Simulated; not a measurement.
# RaBr2 (CdI2 type): the equilibrium volume, part 2 of 3

At what volume is RaBr2 (CdI2 type) free of pressure? The cell was built by placing the elements on the sites of a structure type; the runs don't test whether it is the stable form.

DFT PBE, scalar-relativistic, plane waves, PAW. Earlier steps stand in the parts before.

## (4) Volume 59.498 Å³/atom, shape and atoms relaxed (PBE, 4×4×4 mesh)

Contents of input.yaml:

```yaml
crystal:
  lattice:
    - [5.085045831, 0.0, 0.0]
    - [-2.5425229155, 4.403778869, 0.0]
    - [0.0, 0.0, 7.9708503514]
  atoms:
    - { symbol: Ra, position: [0.0, 0.0, 0.0] }
    - { symbol: Br, position: [0.3333333333, 0.6666666667, 0.1980688773] }
    - { symbol: Br, position: [0.6666666667, 0.3333333333, 0.8019311227] }
basis:
  ecutwfc: 600
  ecutrho_ratio: 5
kpoints:
  mp_grid: { grid: [4, 4, 4] }
hamiltonian:
  xc: pbe
scf:
  occupations: { method: gaussian, width: 0.05 }
output:
  forces: true
  stress: true
  eigenvalues: true
relax:
  f_tol: 0.01
  max_steps: 40
  cell: { stress_tol: 0.1, fix: [volume] }
```

The program printed:

```text
Warning: RAYON_NUM_THREADS=2 ignored (pool sized by the plan → 2); use --threads N
Engine: dft, x86_64-unknown-linux-gnu
Pseudopotentials: kind: paw
Pseudopotential: Ra, paw, valence charge 20, recommended cutoff 540 eV (normal), Ra.paw
Pseudopotential: Br, paw, valence charge 7, recommended cutoff 420 eV (normal), Br.paw
Functional definition: PBE
  parameter kappa = 0.804
  parameter beta = 0.06672455060314922
  exchange = pbe_x(kappa = kappa, mu = beta*pi^2/3)
  correlation = pbe_c(beta = beta)
Crystal: 3 atoms, lattice volume = 178.495 Å³
Basis set: ecut = 600 eV, 5941 PW (Γ), exchange–correlation on 96×96×144 points (8 copies of the dense FFT grid, shifted against one another)
Bands: 21, of which v1, the nominal top of the filled ones, is band 17 counted from 1 (16 counted from 0)
Symmetry: 12 space group operations
Space group: P-3m1 (ITA 164), of the structure as read, at distance tolerance 5.6e-5 Å
k-points: 13 of 64
Non-local potential: Ra, projectors of the file, l = 0: 3, l = 1: 3, l = 2: 3, l = 3: 3
Non-local potential: Br, projectors of the file, l = 0: 2, l = 1: 2, l = 2: 2
PAW form: soft (Blöchl's): semilocal exchange-correlation on the pseudo side does not see the compensation charge
PAW one-centre angular grid: Ra, 590 points (default); XC on 64 Gauss nodes
PAW one-centre angular grid: Br, 110 points (default); XC on 64 Gauss nodes
Initial density: superposition of atomic densities (chi_scale 0.1, normalization cell, long waves kept (reshape's long-wave potential 0.12 eV rms))
Initial wavefunctions: pseudopotential atomic-orbital guess
Functional: x = pbe(κ = 0.804, μ = 0.2195149727645171), c = pbe(β = 0.06672455060314922)
SCF iter   1: F=—  HF=-20933.626996 eV  |F-HF|=—  |Δ(HF+E_count)|=         —  Δρ=3.65e-2  dr2=7.63e0  ethr=3.10e-3  ⟨swp⟩=10.5  Hψ=1952  notcnv=0
preconditioner: auto → Resta (q_TF=auto, 2.070 Å⁻¹)  ε∞=2.5  [insulator: Δε(μ)=3.491 eV  Ē_g=10.680 eV  σ=0.050 eV  W_gap=1.00  n_scr=22 (ndim 8)  ℏωp=13.0 eV  f_vac=0.273  D(μ)=0.00/eV (n_scr^D=0)  ε∞_Penn≈2.5]
SCF iter   2: F=—  HF=-20931.180030 eV  |F-HF|=—  |Δ(HF+E_count)|=    2.45e0  Δρ=1.12e-2  dr2=7.02e-1  ethr=3.10e-3  ⟨swp⟩=5.7  Hψ=889  notcnv=0
SCF iter   3: F=—  HF=-20930.916832 eV  |F-HF|=—  |Δ(HF+E_count)|=   2.63e-1  Δρ=4.75e-3  dr2=9.13e-2  ethr=2.06e-3  ⟨swp⟩=5.0  Hψ=602  notcnv=0  defer=1
SCF iter   4: F=—  HF=-20930.900199 eV  |F-HF|=—  |Δ(HF+E_count)|=   1.66e-2  Δρ=1.25e-3  dr2=3.86e-3  ethr=2.68e-4  ⟨swp⟩=5.4  Hψ=613  notcnv=0
SCF iter   5: F=—  HF=-20930.902846 eV  |F-HF|=—  |Δ(HF+E_count)|=   2.65e-3  Δρ=3.31e-4  dr2=2.98e-4  ethr=1.14e-5  ⟨swp⟩=2.5  Hψ=489  notcnv=0
SCF iter   6: F=—  HF=-20930.903156 eV  |F-HF|=—  |Δ(HF+E_count)|=   3.10e-4  Δρ=5.89e-5  dr2=6.58e-6  ethr=8.76e-7  ⟨swp⟩=2.0  Hψ=480  notcnv=0
SCF iter   7: F=—  HF=-20930.903249 eV  |F-HF|=—  |Δ(HF+E_count)|=   9.35e-5  Δρ=7.78e-6  dr2=1.77e-7  ethr=1.94e-8  ⟨swp⟩=2.1  Hψ=423  notcnv=0
SCF iter   8: F=-20930.903250 eV  HF=-20930.903250 eV  |F-HF|=1.32e-8  |Δ(HF+E_count)|=   2.41e-7  Δρ=2.55e-6  dr2=1.81e-8  ethr=2.94e-10  ⟨swp⟩=10.8  Hψ=1947  notcnv=0
SCF 1 converged in 8 iterations: F = -20930.903250 eV  dr2 = 1.81e-8
relax step   1: F+E_penalty+E_count = -20930.90324958 eV  Δ(F+E_penalty+E_count) = +0.000e0 eV  max|allowed force component| = 1.627e-2 eV/Å  Δτ_max = 0.0000 Å  P = +0.062 GPa  Ω = 178.495 Å³  fix = [volume]  reactions: volume +0.062 GPa  (8 SCF iters, dr2 threshold 1.00e-7 eV, accepted)
[... 10 lines left out ...]
relax step   2: F+E_penalty+E_count = -20930.90436427 eV  Δ(F+E_penalty+E_count) = -1.115e-3 eV  max|allowed force component| = 1.591e-3 eV/Å  Δτ_max = 0.0074 Å  P = +0.072 GPa  Ω = 178.495 Å³  energy of the carried Pulay correction = -1.400e-19 eV  fix = [volume]  reactions: volume +0.072 GPa  (5 SCF iters, dr2 threshold 5.62e-8 eV, accepted)
[... 9 lines left out ...]
relax step   3: F+E_penalty+E_count = -20930.90573438 eV  Δ(F+E_penalty+E_count) = -1.370e-3 eV  max|allowed force component| = 1.329e-2 eV/Å  Δτ_max = 0.0090 Å  P = +0.024 GPa  Ω = 178.495 Å³  energy of the carried Pulay correction = -5.602e-19 eV  fix = [volume]  reactions: volume +0.024 GPa  (5 SCF iters, dr2 threshold 3.49e-8 eV, accepted)
[... 9 lines left out ...]
relax step   4: F+E_penalty+E_count = -20930.90587938 eV  Δ(F+E_penalty+E_count) = -1.450e-4 eV  max|allowed force component| = 6.321e-3 eV/Å  Δτ_max = 0.0092 Å  P = -0.060 GPa  Ω = 178.495 Å³  energy of the carried Pulay correction = -5.602e-19 eV  fix = [volume]  reactions: volume -0.060 GPa  (5 SCF iters, dr2 threshold 1.10e-8 eV, accepted)
[... 9 lines left out ...]
relax step   5: F+E_penalty+E_count = -20930.90587845 eV  Δ(F+E_penalty+E_count) = +9.228e-7 eV  max|allowed force component| = 6.317e-3 eV/Å  Δτ_max = 0.0000 Å  P = -0.060 GPa  Ω = 178.495 Å³  fix = [volume]  reactions: volume -0.060 GPa  stress off target by 4.22e-5 GPa on what of the cell is left free  SCF on the basis re-selected at this cell (its energy is not comparable with the rows above)  (4 SCF iters)
basis re-selected at this cell: Δ(F+E_penalty+E_count) = +9.228e-7 eV, ΔP = +0.000 GPa vs the last step (what re-selecting the basis moved, of the pressure what is left beyond the Pulay correction that the steps carried, after the strain that the cell walked since its last selection, with what the two solves' SCF thresholds leave and, on support functions, any second-order correction that the steps lacked; it is no measure of the basis error at this ecutwfc). This SCF's stress stands 4.22e-5 GPa from its target on what of the cell is left free (relax.cell.stress_tol is 1.00e-1 GPa) and its largest allowed force component is 6.32e-3 eV/Å (relax.f_tol is 1.00e-2 eV/Å): within both
SCF converged after 4 iterations
Free energy (F): -20930.905878 eV
Harris-Foulkes:  -20930.905878 eV  (|F-HF|=2.55e-11)
Internal energy: -20930.905878 eV  (E = F + TS)
E sigma→0 (E₀):  -20930.905878 eV
Fermi energy:    2.278741 eV
--- Per-component energies (eV) ---
  E_band       = -776.105912
  E_kinetic    = 591.674054
  E_local      = -5206.575062  (includes V_loc(G=0)·N_el)
  E_nonlocal   = 625.632066
  E_hartree    = 2030.435047
  E_xc         = -1128.045624
  E_vxc        = -402.609453  (∫ρ·V_xc dr)
  E_paw        = -15921.566957  (= ΣΔE_a)
  E_vpaw       = -445.097988  (= ΣTr[D̂ρ^β])
  E_aug_tail   = 0.000226  (compensation charges beyond the density's cutoff)
  E_ewald      = -1922.459628
  E_smearing   = -0.000000  (= −TS)
  E_closure    = -0.000000  (closes the sum)
  Σ components = -20930.905878   (vs F -20930.905878, Δ=0.00e0)
--- Forces (eV/Å), atoms counted from 1 ---
  atom   1  Ra    -0.00000000     0.00000000     0.00000000
  atom   2  Br    -0.00000000    -0.00000000    -0.00631676
  atom   3  Br     0.00000000     0.00000000     0.00631676
  max |Σ_I F_I| component: 5.26e-31 eV/Å
--- Stress (GPa, compression-positive) ---
       -0.059937      -0.000000       0.000000
       -0.000000      -0.059937       0.000000
        0.000000       0.000000      -0.059873
  P = ⅓ Tr σ = -0.0599 GPa (-0.599 kbar)
--- Band table (eV; the first three rows and the last of 13) ---
  k-point 0: bands = ["-61.3628", "-61.3544", "-61.3544", "-61.3347", "-61.3347", "-27.3192", "-12.2410", "-12.2350", "-9.0216", "-9.0216", "-8.9097", "-0.8890", "-0.8169", "-0.8169", "-0.0457", "-0.0457", "0.0604", "4.4733", "6.1317", "6.1317", "6.9691"]
  k-point 1: bands = ["-61.3628", "-61.3544", "-61.3544", "-61.3347", "-61.3347", "-27.3192", "-12.2434", "-12.2326", "-9.0216", "-9.0216", "-8.9098", "-0.8471", "-0.8138", "-0.8138", "-0.0505", "-0.0505", "-0.0125", "4.7209", "6.1144", "6.1144", "6.7216"]
  k-point 2: bands = ["-61.3628", "-61.3544", "-61.3544", "-61.3347", "-61.3347", "-27.3192", "-12.2451", "-12.2310", "-9.0216", "-9.0216", "-8.9098", "-0.8107", "-0.8107", "-0.7978", "-0.0916", "-0.0554", "-0.0554", "5.0940", "6.0975", "6.0975", "6.2350"]
  k-point 12: bands = ["-61.3628", "-61.3544", "-61.3544", "-61.3347", "-61.3347", "-27.3136", "-12.3285", "-12.2250", "-9.1419", "-8.9998", "-8.9069", "-0.9373", "-0.5371", "-0.4930", "-0.2720", "-0.1448", "0.0030", "6.0550", "6.1817", "6.8363", "6.9077"]
--- Relaxed structure (4 steps of the walk, 4 accepted, 1 SCFs on fresh bases) ---
  F+E_penalty+E_count = -20930.90587845 eV   max|allowed force component| = 6.317e-3 eV/Å   (the final SCF, on the basis selected at the relaxed cell)
  cell:  # Å, volume = 178.4946 Å³
    - [5.135464062212936, -2.4177337925501036e-32, -6.400243136657754e-18]
    - [-2.567732031106468, 4.447442338098432, 3.2001215683288743e-18]
    - [-1.0032432735253268e-17, -5.134884241658717e-33, 7.815108463266134]
  atoms:
    - { symbol: Ra, position: [-3.7722534450603895e-35, 3.0370538350041565e-37, 4.636507688359277e-69] }
    - { symbol: Br, position: [0.33333333333333337, 0.6666666666666667, 0.19717641704140496] }
    - { symbol: Br, position: [0.6666666666666667, 0.33333333333333337, 0.8028235829585952] }
```

It took 1.9 min on 2 threads of an x86-64 CPU, shared host; peak memory 0.8 GiB.

The steps of the relaxation:

```csv
step,energy from step 1 (meV/atom),largest force component (eV/Å),pressure (GPa),volume (Å³/atom)
1,0.0,0.016,0.06,59.498
2,-0.4,0.002,0.07,59.498
3,-0.8,0.013,0.02,59.498
4,-0.9,0.006,-0.06,59.498
5,-0.9,0.006,-0.06,59.498
```

Step 1 is the start. Step 5 repeats the geometry before it on a plane-wave basis chosen anew for the final cell, which leaves the energy as it was.

Read off: volume 59.498 Å³/atom, pressure -0.06 GPa, gap on the mesh 4.39 eV.

## (5) The same volume on a finer mesh, shape and atoms relaxed

Contents of input.yaml:

```yaml
crystal:
  lattice:
    - [5.1354640622, 0.0, 0.0]
    - [-2.5677320311, 4.4474423381, 0.0]
    - [0.0, 0.0, 7.8151084633]
  atoms:
    - { symbol: Ra, position: [0.0, 0.0, 0.0] }
    - { symbol: Br, position: [0.3333333333, 0.6666666667, 0.197176417] }
    - { symbol: Br, position: [0.6666666667, 0.3333333333, 0.802823583] }
basis:
  ecutwfc: 600
  ecutrho_ratio: 5
kpoints:
  mp_grid: { grid: [6, 6, 4] }
hamiltonian:
  xc: pbe
scf:
  occupations: { method: gaussian, width: 0.05 }
output:
  forces: true
  stress: true
  eigenvalues: true
relax:
  f_tol: 0.01
  max_steps: 40
  cell: { stress_tol: 0.1, fix: [volume] }
```

The program printed:

```text
Warning: RAYON_NUM_THREADS=2 ignored (pool sized by the plan → 2); use --threads N
Engine: dft, x86_64-unknown-linux-gnu
Pseudopotentials: kind: paw
Pseudopotential: Ra, paw, valence charge 20, recommended cutoff 540 eV (normal), Ra.paw
Pseudopotential: Br, paw, valence charge 7, recommended cutoff 420 eV (normal), Br.paw
Functional definition: PBE
  parameter kappa = 0.804
  parameter beta = 0.06672455060314922
  exchange = pbe_x(kappa = kappa, mu = beta*pi^2/3)
  correlation = pbe_c(beta = beta)
Crystal: 3 atoms, lattice volume = 178.495 Å³
Basis set: ecut = 600 eV, 5977 PW (Γ), exchange–correlation on 96×96×144 points (8 copies of the dense FFT grid, shifted against one another)
Bands: 21, of which v1, the nominal top of the filled ones, is band 17 counted from 1 (16 counted from 0)
Symmetry: 12 space group operations
Space group: P-3m1 (ITA 164), of the structure as read, at distance tolerance 5.6e-5 Å
k-points: 24 of 144
Non-local potential: Ra, projectors of the file, l = 0: 3, l = 1: 3, l = 2: 3, l = 3: 3
Non-local potential: Br, projectors of the file, l = 0: 2, l = 1: 2, l = 2: 2
PAW form: soft (Blöchl's): semilocal exchange-correlation on the pseudo side does not see the compensation charge
PAW one-centre angular grid: Ra, 590 points (default); XC on 64 Gauss nodes
PAW one-centre angular grid: Br, 110 points (default); XC on 64 Gauss nodes
Initial density: superposition of atomic densities (chi_scale 0.1, normalization cell, long waves kept (reshape's long-wave potential 0.10 eV rms))
Initial wavefunctions: pseudopotential atomic-orbital guess
Functional: x = pbe(κ = 0.804, μ = 0.2195149727645171), c = pbe(β = 0.06672455060314922)
SCF iter   1: F=—  HF=-20933.536239 eV  |F-HF|=—  |Δ(HF+E_count)|=         —  Δρ=3.60e-2  dr2=7.21e0  ethr=3.10e-3  ⟨swp⟩=11.9  Hψ=3839  notcnv=0
preconditioner: auto → Resta (q_TF=auto, 2.070 Å⁻¹)  ε∞=2.5  [insulator: Δε(μ)=3.423 eV  Ē_g=10.666 eV  σ=0.050 eV  W_gap=1.00  n_scr=22 (ndim 8)  ℏωp=13.0 eV  f_vac=0.269  D(μ)=0.00/eV (n_scr^D=0)  ε∞_Penn≈2.5]
SCF iter   2: F=—  HF=-20931.186870 eV  |F-HF|=—  |Δ(HF+E_count)|=    2.35e0  Δρ=1.13e-2  dr2=7.16e-1  ethr=3.10e-3  ⟨swp⟩=5.8  Hψ=1535  notcnv=0
SCF iter   3: F=—  HF=-20930.917411 eV  |F-HF|=—  |Δ(HF+E_count)|=   2.69e-1  Δρ=4.64e-3  dr2=8.65e-2  ethr=2.10e-3  ⟨swp⟩=5.1  Hψ=1092  notcnv=0  defer=1
SCF iter   4: F=—  HF=-20930.903117 eV  |F-HF|=—  |Δ(HF+E_count)|=   1.43e-2  Δρ=1.24e-3  dr2=3.72e-3  ethr=2.54e-4  ⟨swp⟩=4.8  Hψ=1149  notcnv=0  defer=1
SCF iter   5: F=—  HF=-20930.905750 eV  |F-HF|=—  |Δ(HF+E_count)|=   2.63e-3  Δρ=3.28e-4  dr2=2.83e-4  ethr=1.10e-5  ⟨swp⟩=2.7  Hψ=933  notcnv=0
SCF iter   6: F=—  HF=-20930.906074 eV  |F-HF|=—  |Δ(HF+E_count)|=   3.23e-4  Δρ=6.07e-5  dr2=6.73e-6  ethr=8.31e-7  ⟨swp⟩=2.0  Hψ=879  notcnv=0
SCF iter   7: F=—  HF=-20930.906177 eV  |F-HF|=—  |Δ(HF+E_count)|=   1.03e-4  Δρ=7.76e-6  dr2=1.51e-7  ethr=1.98e-8  ⟨swp⟩=2.0  Hψ=742  notcnv=0
SCF iter   8: F=-20930.906177 eV  HF=-20930.906177 eV  |F-HF|=9.36e-9  |Δ(HF+E_count)|=   2.76e-7  Δρ=2.33e-6  dr2=1.52e-8  ethr=2.94e-10  ⟨swp⟩=11.6  Hψ=3647  notcnv=0
SCF 1 converged in 8 iterations: F = -20930.906177 eV  dr2 = 1.52e-8
relax step   1: F+E_penalty+E_count = -20930.90617710 eV  Δ(F+E_penalty+E_count) = +0.000e0 eV  max|allowed force component| = 6.373e-3 eV/Å  Δτ_max = 0.0000 Å  P = -0.061 GPa  Ω = 178.495 Å³  fix = [volume]  reactions: volume -0.061 GPa  (8 SCF iters, dr2 threshold 1.00e-7 eV, accepted)
Initial density: handed on by an earlier stage of this run
Initial wavefunctions: pseudopotential atomic-orbital guess (no wavefunctions were taken with the density)
iter 1 solved again at ethr=1.55e-6 eV; its pass at ethr=3.10e-3 eV (dr2=5.27e-4 eV) is discarded
SCF iter   1: F=—  HF=-20930.906090 eV  |F-HF|=—  |Δ(HF+E_count)|=         —  Δρ=2.99e-6  dr2=2.46e-8  ethr=1.55e-6  ⟨swp⟩=3.5  Hψ=4765  notcnv=0
eigensolver tolerance schedule: the retry pair's looser diagonalisation over-reported the residual by 21445.02 of it (diagonalisation noise at an unbounded share of the residual, at the tolerance the schedule requests for it); recorded, not acted on — ethr = c·dr2/N_el stays at c = 1.0e-1
preconditioner: auto → Resta (q_TF=auto, 2.070 Å⁻¹)  ε∞=2.3  [insulator: Δε(μ)=4.390 eV  Ē_g=11.240 eV  σ=0.050 eV  W_gap=1.00  n_scr=22 (ndim 8)  ℏωp=13.0 eV  f_vac=0.345  D(μ)=0.00/eV (n_scr^D=0)  ε∞_Penn≈2.3]
SCF iter   2: F=—  HF=-20930.906177 eV  |F-HF|=—  |Δ(HF+E_count)|=   8.76e-5  Δρ=1.17e-6  dr2=3.44e-9  ethr=7.22e-11  ⟨swp⟩=4.0  Hψ=1571  notcnv=0
SCF iter   3: F=—  HF=-20930.906177 eV  |F-HF|=—  |Δ(HF+E_count)|=   5.73e-9  Δρ=5.98e-7  dr2=1.17e-9  ethr=1.01e-11  ⟨swp⟩=2.2  Hψ=661  notcnv=0
SCF iter   4: F=-20930.906177 eV  HF=-20930.906177 eV  |F-HF|=4.37e-11  |Δ(HF+E_count)|=   3.49e-9  Δρ=1.05e-7  dr2=2.91e-11  ethr=1.00e-12  ⟨swp⟩=5.5  Hψ=2703  notcnv=0
SCF 2 converged in 4 iterations: F = -20930.906177 eV  dr2 = 2.91e-11
relax step   2: F+E_penalty+E_count = -20930.90617711 eV  Δ(F+E_penalty+E_count) = -7.029e-9 eV  max|allowed force component| = 6.357e-3 eV/Å  Δτ_max = 0.0000 Å  P = -0.061 GPa  Ω = 178.495 Å³  fix = [volume]  reactions: volume -0.061 GPa  stress off target by 1.38e-3 GPa on what of the cell is left free  SCF on the basis re-selected at this cell (its energy is not comparable with the rows above)  (4 SCF iters)
basis re-selected at this cell: Δ(F+E_penalty+E_count) = -7.029e-9 eV, ΔP = -0.000 GPa vs the last step (what re-selecting the basis moved, of the pressure what is left beyond the Pulay correction that the steps carried, after the strain that the cell walked since its last selection, with what the two solves' SCF thresholds leave and, on support functions, any second-order correction that the steps lacked; it is no measure of the basis error at this ecutwfc). This SCF's stress stands 1.38e-3 GPa from its target on what of the cell is left free (relax.cell.stress_tol is 1.00e-1 GPa) and its largest allowed force component is 6.36e-3 eV/Å (relax.f_tol is 1.00e-2 eV/Å): within both
SCF converged after 4 iterations
Free energy (F): -20930.906177 eV
Harris-Foulkes:  -20930.906177 eV  (|F-HF|=4.37e-11)
Internal energy: -20930.906177 eV  (E = F + TS)
E sigma→0 (E₀):  -20930.906177 eV
Fermi energy:    2.278676 eV
--- Per-component energies (eV) ---
  E_band       = -776.110528
  E_kinetic    = 591.670418
  E_local      = -5206.568324  (includes V_loc(G=0)·N_el)
  E_nonlocal   = 625.631804
  E_hartree    = 2030.430428
  E_xc         = -1128.043936
  E_vxc        = -402.607345  (∫ρ·V_xc dr)
  E_paw        = -15921.567166  (= ΣΔE_a)
  E_vpaw       = -445.098204  (= ΣTr[D̂ρ^β])
  E_aug_tail   = 0.000226  (compensation charges beyond the density's cutoff)
  E_ewald      = -1922.459627
  E_smearing   = -0.000000  (= −TS)
  E_closure    = 0.000000  (closes the sum)
  Σ components = -20930.906177   (vs F -20930.906177, Δ=0.00e0)
--- Forces (eV/Å), atoms counted from 1 ---
  atom   1  Ra     0.00000000    -0.00000000     0.00000000
  atom   2  Br    -0.00000000    -0.00000000    -0.00635727
  atom   3  Br     0.00000000     0.00000000     0.00635727
  max |Σ_I F_I| component: 8.67e-19 eV/Å
--- Stress (GPa, compression-positive) ---
       -0.062014      -0.000000      -0.000000
       -0.000000      -0.062014      -0.000000
       -0.000000       0.000000      -0.059941
  P = ⅓ Tr σ = -0.0613 GPa (-0.613 kbar)
--- Band table (eV; the first three rows and the last of 24) ---
  k-point 0: bands = ["-61.3628", "-61.3544", "-61.3544", "-61.3347", "-61.3347", "-27.3192", "-12.2414", "-12.2353", "-9.0216", "-9.0216", "-8.9097", "-0.8892", "-0.8172", "-0.8172", "-0.0460", "-0.0460", "0.0601", "4.4732", "6.1317", "6.1317", "6.9691"]
  k-point 1: bands = ["-61.3628", "-61.3544", "-61.3544", "-61.3347", "-61.3347", "-27.3192", "-12.2438", "-12.2330", "-9.0216", "-9.0216", "-8.9097", "-0.8473", "-0.8141", "-0.8141", "-0.0508", "-0.0508", "-0.0127", "4.7208", "6.1144", "6.1144", "6.7215"]
  k-point 2: bands = ["-61.3628", "-61.3544", "-61.3544", "-61.3347", "-61.3347", "-27.3192", "-12.2454", "-12.2314", "-9.0216", "-9.0216", "-8.9098", "-0.8110", "-0.8110", "-0.7980", "-0.0918", "-0.0557", "-0.0557", "5.0939", "6.0975", "6.0975", "6.2349"]
  k-point 23: bands = ["-61.3628", "-61.3544", "-61.3544", "-61.3347", "-61.3347", "-27.3129", "-12.2830", "-12.2830", "-9.1392", "-8.9597", "-8.9597", "-0.8898", "-0.5081", "-0.5081", "-0.1713", "-0.1713", "-0.1122", "6.2541", "6.3903", "6.3903", "7.6694"]
--- Relaxed structure (1 steps of the walk, 1 accepted, 1 SCFs on fresh bases) ---
  F+E_penalty+E_count = -20930.90617711 eV   max|allowed force component| = 6.357e-3 eV/Å   (the final SCF, on the basis selected at the relaxed cell)
  cell:  # Å, volume = 178.4946 Å³
    - [5.135464062207373, 0.0, 0.0]
    - [-2.5677320311036866, 4.447442338093614, 0.0]
    - [0.0, 0.0, 7.8151084633]
  atoms:
    - { symbol: Ra, position: [0.0, 0.0, 0.0] }
    - { symbol: Br, position: [0.33333333333333326, 0.6666666666666665, 0.19717641699999996] }
    - { symbol: Br, position: [0.6666666666666665, 0.33333333333333326, 0.8028235829999999] }
```

Wall time 74 s (2 threads of an x86-64 CPU, shared host); peak memory 0.84 GiB.

Relaxation path:

```csv
step,energy from step 1 (meV/atom),largest force component (eV/Å),pressure (GPa),volume (Å³/atom)
1,0.0,0.006,-0.06,59.498
2,0.0,0.006,-0.06,59.498
```

Step 1 is the start. Step 2 repeats the geometry before it on a plane-wave basis chosen anew for the final cell, which leaves the energy as it was. The run keeps the 12 symmetry operations that it found, so it can't reach a distortion that breaks them.

Result: volume 59.498 Å³/atom, pressure -0.06 GPa, mesh gap 4.39 eV.

[end of part 2 of 3]
